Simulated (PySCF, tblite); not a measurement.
# C₅H₁₁NS: Lewis adducts, NMR shifts, part 3 of 3

tblite 0.8.0 and PySCF 2.14.0. Atoms count from 0. Earlier steps stand in the parts before.

### 16 NMR shifts (C₅H₁₂NS−): GIAO PBE0/pcSseg-1

Job settings and geometry (Å):

```
{"job": {"kind": "nmr", "xc": "PBE0", "basis": "pcSseg-1", "pop": false}, "charge": -1, "multiplicity": 1}
C     -1.523575     1.522652     0.248944
C     -0.846572     0.156742     0.237515
C     -1.486203    -0.769323    -0.789892
C      0.658648     0.295904     0.032911
C      1.465344    -1.001386     0.094661
N      2.870949    -0.659704    -0.159784
S      1.198168    -1.945083     1.635892
H     -2.604736     1.438178     0.455322
H     -1.084874     2.178069     1.019633
H     -1.410987     2.035070    -0.724042
H     -0.967438    -0.318875     1.227868
H     -2.578177    -0.834277    -0.642094
H     -1.307022    -0.413660    -1.821256
H     -1.075662    -1.786046    -0.694477
H      1.054883     0.968699     0.817667
H      0.859873     0.786329    -0.942248
H      3.183510    -0.134915     0.660960
H      3.388868    -1.535312    -0.081299
H      1.155401    -1.634390    -0.758166
```

Method: GIAO PBE0/pcSseg-1 NMR shielding, non-relativistic, gas phase.

What it wrote:

```text
coarse grid: 15560 points
cycle   1  E = -650.0796080359  dE =  4.536e-01  |g| = 5.998e-01  |ddm| = 3.712e+00
cycle   2  E = -650.0696979457  dE =  9.910e-03  |g| = 6.812e-01  |ddm| = 2.257e+00
cycle   3  E = -650.1981168518  dE = -1.284e-01  |g| = 3.937e-02  |ddm| = 1.210e+00
cycle   4  E = -650.1982377017  dE = -1.208e-04  |g| = 3.002e-02  |ddm| = 7.713e-02
cycle   5  E = -650.1984440630  dE = -2.064e-04  |g| = 6.132e-03  |ddm| = 3.661e-02
cycle   6  E = -650.1984524420  dE = -8.379e-06  |g| = 2.319e-03  |ddm| = 1.089e-02
final grid: 143248 points
cycle   7  E = -650.2408505420  dE = -3.557e-05  |g| = 1.256e-02  |ddm| = 3.644e-02
cycle   8  E = -650.2408086092  dE =  4.193e-05  |g| = 1.784e-02  |ddm| = 3.519e-02
cycle   9  E = -650.2408901950  dE = -8.159e-05  |g| = 1.154e-03  |ddm| = 2.325e-02
cycle  10  E = -650.2408905411  dE = -3.461e-07  |g| = 2.775e-04  |ddm| = 1.897e-03
cycle  11  E = -650.2408905591  dE = -1.806e-08  |g| = 6.498e-05  |ddm| = 3.298e-04
cycle  12  E = -650.2408905602  dE = -1.055e-09  |g| = 1.960e-05  |ddm| = 1.214e-04
cycle  13  E = -650.2408905603  dE = -8.208e-11  |g| = 3.534e-06  |ddm| = 2.012e-05
converged SCF energy = -650.2408905603

GIAO shielding tensors (ppm)
atom      isotropic    diamagn.    paramagn.     s11        s22        s33       span
  0 C      157.407     246.978     -89.571    137.154    148.977    186.091     48.937
  1 C      155.009     244.548     -89.539    144.000    154.348    166.679     22.678
  2 C      162.326     247.616     -85.290    146.479    156.886    183.614     37.135
  3 C      126.240     246.762    -120.522    105.572    117.317    155.830     50.258
  4 C      122.061     243.062    -121.001     91.243    133.002    141.938     50.695
  5 N      160.212     313.896    -153.684    111.886    141.503    227.246    115.361
  6 S      548.600    1058.700    -510.100    307.016    420.732    918.054    611.038
  7 H       30.664      29.871       0.792     26.585     27.975     37.431     10.846
  8 H       30.433      30.352       0.081     26.102     28.557     36.639     10.537
  9 H       30.755      30.606       0.149     27.254     28.767     36.245      8.991
 10 H       28.640      31.077      -2.437     23.630     28.389     33.901     10.271
 11 H       31.067      30.361       0.706     27.101     28.348     37.752     10.651
 12 H       31.409      31.181       0.227     27.804     29.425     36.996      9.192
 13 H       29.249      30.388      -1.139     23.304     30.217     34.227     10.923
 14 H       30.965      33.019      -2.054     26.908     31.573     34.414      7.506
 15 H       30.154      32.781      -2.627     26.674     30.103     33.685      7.011
 16 H       31.791      32.121      -0.330     27.358     31.522     36.493      9.135
 17 H       30.858      31.611      -0.753     25.782     28.635     38.158     12.376
 18 H       27.287      32.033      -4.746     23.798     25.880     32.184      8.386
```

Run time: 23 s. Hardware: 1 thread of Arm Neoverse V2, shared host; peak memory 1 GiB.

No reference compound was run at this level, so shieldings alone are listed. Atoms listed in one row are averaged.

```tsv
atoms	environment	σ (ppm)
C4	carbon bonded to C, N, S, H	122.1
C3	carbon bonded to 2 C, 2 H	126.2
C1	carbon bonded to 3 C, H	155.0
C0	carbon bonded to C, 3 H	157.4
C2	carbon bonded to C, 3 H	162.3
H18	hydrogen on a carbon bonded to C, N, S	27.29
H10	hydrogen on a carbon bonded to 3 C	28.64
H15	hydrogen on a carbon bonded to 2 C	30.15
H11, H12, H13	hydrogen on a carbon bonded to C	30.57
H7, H8, H9	hydrogen on a carbon bonded to C	30.62
H14	hydrogen on a carbon bonded to 2 C	30.96
H16, H17	hydrogen on a nitrogen bonded to C	31.32
N5	nitrogen bonded to C, 2 H	160.2
S6	sulfur bonded to C	549
```

### 17 NMR shifts (C5H11FNS−): GIAO PBE0/pcSseg-1

Job settings and geometry (Å):

```
{"job": {"kind": "nmr", "xc": "PBE0", "basis": "pcSseg-1", "pop": false}, "charge": -1, "multiplicity": 1}
C     -1.670752     1.361834     0.198299
C     -0.746896     0.148662     0.255591
C     -1.002645    -0.787233    -0.919036
C      0.707485     0.600435     0.366086
C      1.747042    -0.470677     0.716095
N      2.073346    -1.274681    -0.425221
S      1.371273    -1.458808     2.148256
H     -2.731060     1.058502     0.155876
H     -1.540221     2.008048     1.082019
H     -1.467710     1.977866    -0.696873
H     -0.948904    -0.412730     1.185575
H     -2.061063    -1.100310    -0.948836
H     -0.771011    -0.290598    -1.879531
H     -0.364532    -1.678159    -0.845018
H      0.780358     1.356743     1.162616
H      1.018800     1.096389    -0.576714
H      2.629811    -2.064907    -0.107298
H      2.607927    -0.726608    -1.099363
F      2.940689     0.359701     0.969018
```

With the program's defaults for keys left out, this is: GIAO PBE0/pcSseg-1 NMR shielding, non-relativistic, gas phase.

What it wrote:

```text
coarse grid: 16024 points
cycle   1  E = -749.1980894413  dE =  6.177e-01  |g| = 7.738e-01  |ddm| = 3.727e+00
cycle   2  E = -749.1493542380  dE =  4.874e-02  |g| = 1.009e+00  |ddm| = 2.001e+00
cycle   3  E = -749.3432862616  dE = -1.939e-01  |g| = 1.214e-01  |ddm| = 1.015e+00
cycle   4  E = -749.3463120649  dE = -3.026e-03  |g| = 4.773e-02  |ddm| = 1.758e-01
cycle   5  E = -749.3467359775  dE = -4.239e-04  |g| = 1.045e-02  |ddm| = 5.133e-02
cycle   6  E = -749.3467610705  dE = -2.509e-05  |g| = 3.252e-03  |ddm| = 1.623e-02
cycle   7  E = -749.3467631917  dE = -2.121e-06  |g| = 4.242e-04  |ddm| = 3.536e-03
final grid: 149480 points
cycle   8  E = -749.4021078438  dE = -5.446e-05  |g| = 1.023e-02  |ddm| = 3.663e-02
cycle   9  E = -749.4020831772  dE =  2.467e-05  |g| = 1.445e-02  |ddm| = 2.530e-02
cycle  10  E = -749.4021334783  dE = -5.030e-05  |g| = 1.455e-03  |ddm| = 1.656e-02
cycle  11  E = -749.4021338869  dE = -4.086e-07  |g| = 3.520e-04  |ddm| = 1.667e-03
cycle  12  E = -749.4021339096  dE = -2.274e-08  |g| = 8.439e-05  |ddm| = 3.561e-04
cycle  13  E = -749.4021339112  dE = -1.540e-09  |g| = 3.052e-05  |ddm| = 1.503e-04
cycle  14  E = -749.4021339113  dE = -1.814e-10  |g| = 6.785e-06  |ddm| = 2.837e-05
converged SCF energy = -749.4021339113

GIAO shielding tensors (ppm)
atom      isotropic    diamagn.    paramagn.     s11        s22        s33       span
  0 C      156.852     247.077     -90.225    135.264    149.477    185.815     50.552
  1 C      155.421     244.150     -88.729    144.657    155.696    165.910     21.253
  2 C      160.317     246.879     -86.561    146.128    156.326    178.497     32.369
  3 C      125.934     244.967    -119.032    105.041    120.809    151.953     46.912
  4 C       54.264     244.596    -190.332     -8.410     61.605    109.598    118.008
  5 N      163.625     313.042    -149.417    110.541    141.177    239.156    128.615
  6 S      547.359    1058.082    -510.722    339.188    411.276    891.614    552.426
  7 H       30.702      29.791       0.912     26.727     28.027     37.352     10.626
  8 H       30.420      30.016       0.404     26.137     28.386     36.737     10.601
  9 H       30.853      30.452       0.402     27.312     29.046     36.202      8.891
 10 H       28.324      30.554      -2.230     22.980     27.945     34.047     11.067
 11 H       31.037      30.330       0.707     27.085     28.393     37.634     10.548
 12 H       31.507      31.072       0.435     28.292     29.539     36.691      8.399
 13 H       28.293      29.297      -1.004     21.957     29.628     33.295     11.338
 14 H       29.664      31.783      -2.119     25.174     31.103     32.715      7.542
 15 H       30.516      32.261      -1.745     27.493     31.290     32.764      5.270
 16 H       29.054      31.559      -2.504     22.967     29.025     35.171     12.204
 17 H       30.099      31.551      -1.451     24.358     27.168     38.773     14.415
 18 F      208.150     479.863    -271.713     83.585    184.893    355.972    272.388
```

It took 29 s on 1 thread of Arm Neoverse V2, shared host; peak memory 1 GiB.

No reference compound was run at this level, so shieldings alone are listed. Atoms listed in one row are averaged.

```tsv
atoms	environment	σ (ppm)
C4	carbon bonded to C, F, N, S	54.3
C3	carbon bonded to 2 C, 2 H	125.9
C1	carbon bonded to 3 C, H	155.4
C0	carbon bonded to C, 3 H	156.9
C2	carbon bonded to C, 3 H	160.3
H10	hydrogen on a carbon bonded to 3 C	28.32
H16, H17	hydrogen on a nitrogen bonded to C	29.58
H14	hydrogen on a carbon bonded to 2 C	29.66
H11, H12, H13	hydrogen on a carbon bonded to C	30.28
H15	hydrogen on a carbon bonded to 2 C	30.52
H7, H8, H9	hydrogen on a carbon bonded to C	30.66
N5	nitrogen bonded to C, 2 H	163.6
S6	sulfur bonded to C	547
F18	fluorine bonded to C	208.2
```

### 18 Spectra of the species

Job settings and geometry (Å):

```
{"job": {"kind": "la", "atoms": [4], "partners": ["H-", "F-"], "geom": {"xc": "PBE0", "basis": "ma-def2-SVP", "d3": "d3bj", "grid": 1}, "level": {"xc": "wB97X", "basis": "ma-def2-SVP", "d3": "d3bj"}, "spectra": true}, "charge": 0, "multiplicity": 1}
C     -1.560035     1.528095     0.070302
C     -0.797916     0.222515     0.252416
C     -1.127655    -0.780147    -0.845621
C      0.709898     0.490825     0.330131
C      1.525729    -0.735670     0.651353
N      2.430099    -1.085696    -0.274770
S      1.310905    -1.599947     2.046930
H     -2.646291     1.348846     0.060561
H     -1.345570     2.239767     0.882795
H     -1.297633     2.016925    -0.883372
H     -1.083040    -0.221762     1.221926
H     -2.207748    -0.990019    -0.876523
H     -0.836885    -0.393529    -1.837999
H     -0.609958    -1.738374    -0.684893
H      0.905038     1.228584     1.124954
H      1.050901     0.940772    -0.620571
H      3.012053    -1.899592    -0.114883
H      2.548616    -0.555343    -1.128309
```

What it wrote:

```text
nmr CC(C)CC(N)=S +0: GIAO PBE0/pcSseg-1 NMR shielding, non-relativistic, gas phase
nmr CC(C)C[C@@H](N)[S-] -1: GIAO PBE0/pcSseg-1 NMR shielding, non-relativistic, gas phase
nmr CC(C)C[C@@](N)(F)[S-] -1: GIAO PBE0/pcSseg-1 NMR shielding, non-relativistic, gas phase
```

Wall time 74 s (1 thread of Arm Neoverse V2, shared host); peak memory 1 GiB.

This step only lists the spectra that were run on the species above.

### 19 What came out

This closing draws on all 3 parts.

| quantity | value |
| --- | --- |
| strongest single infrared mode (GFN2-xTB) | 1485 cm⁻¹, 281 km/mol |
| zero-point energy (GFN2-xTB) | 96.4 kcal/mol |
| point group | C1 |
| rotational constants (main isotopes) | 3.37, 1.26, 1.15 GHz |
| binding enthalpy (−ΔH), H- (wB97X-D3(BJ)/ma-def2-SVP) | 240.7 kJ/mol |
| binding enthalpy (−ΔH), F- (wB97X-D3(BJ)/ma-def2-SVP) | 116.3 kJ/mol |
| shieldings of C, H (PBE0/pcSseg-1, a mean where the table joins atoms) | C4 -31.2, C3 127.8, C1 151.6, C0 161.5, H16 25.1, H17 25.4, H10 29.0, H14 29.3 ppm and more |

All 48 modes are real, so the xTB geometry is a minimum. The strongest single mode, at 1485 cm⁻¹, is spread over several atoms, N5, C4, H16, H17 among them. Unscaled tight-binding wavenumbers are off by several per cent, some by more. Its intensities can rank the bands wrongly. Relaxing lowered the energy by 0.060 eV in 5 steps; the close pair that moved most is C4–S6, from 1.639 to 1.656 Å (PBE0/ma-def2-SVP). No frequency check was run at this level, so the end point may be a saddle. At wB97X-D3(BJ)/ma-def2-SVP the binding enthalpy (−ΔH) runs from 116.3 kJ/mol (F-) to 240.7 kJ/mol (H-). At PBE0/pcSseg-1: The largest span, 762 ppm, is at S6, where the paramagnetic term is -847 ppm.

The anion's highest level is positive in at least one run, so there the basis alone may hold the extra electron.
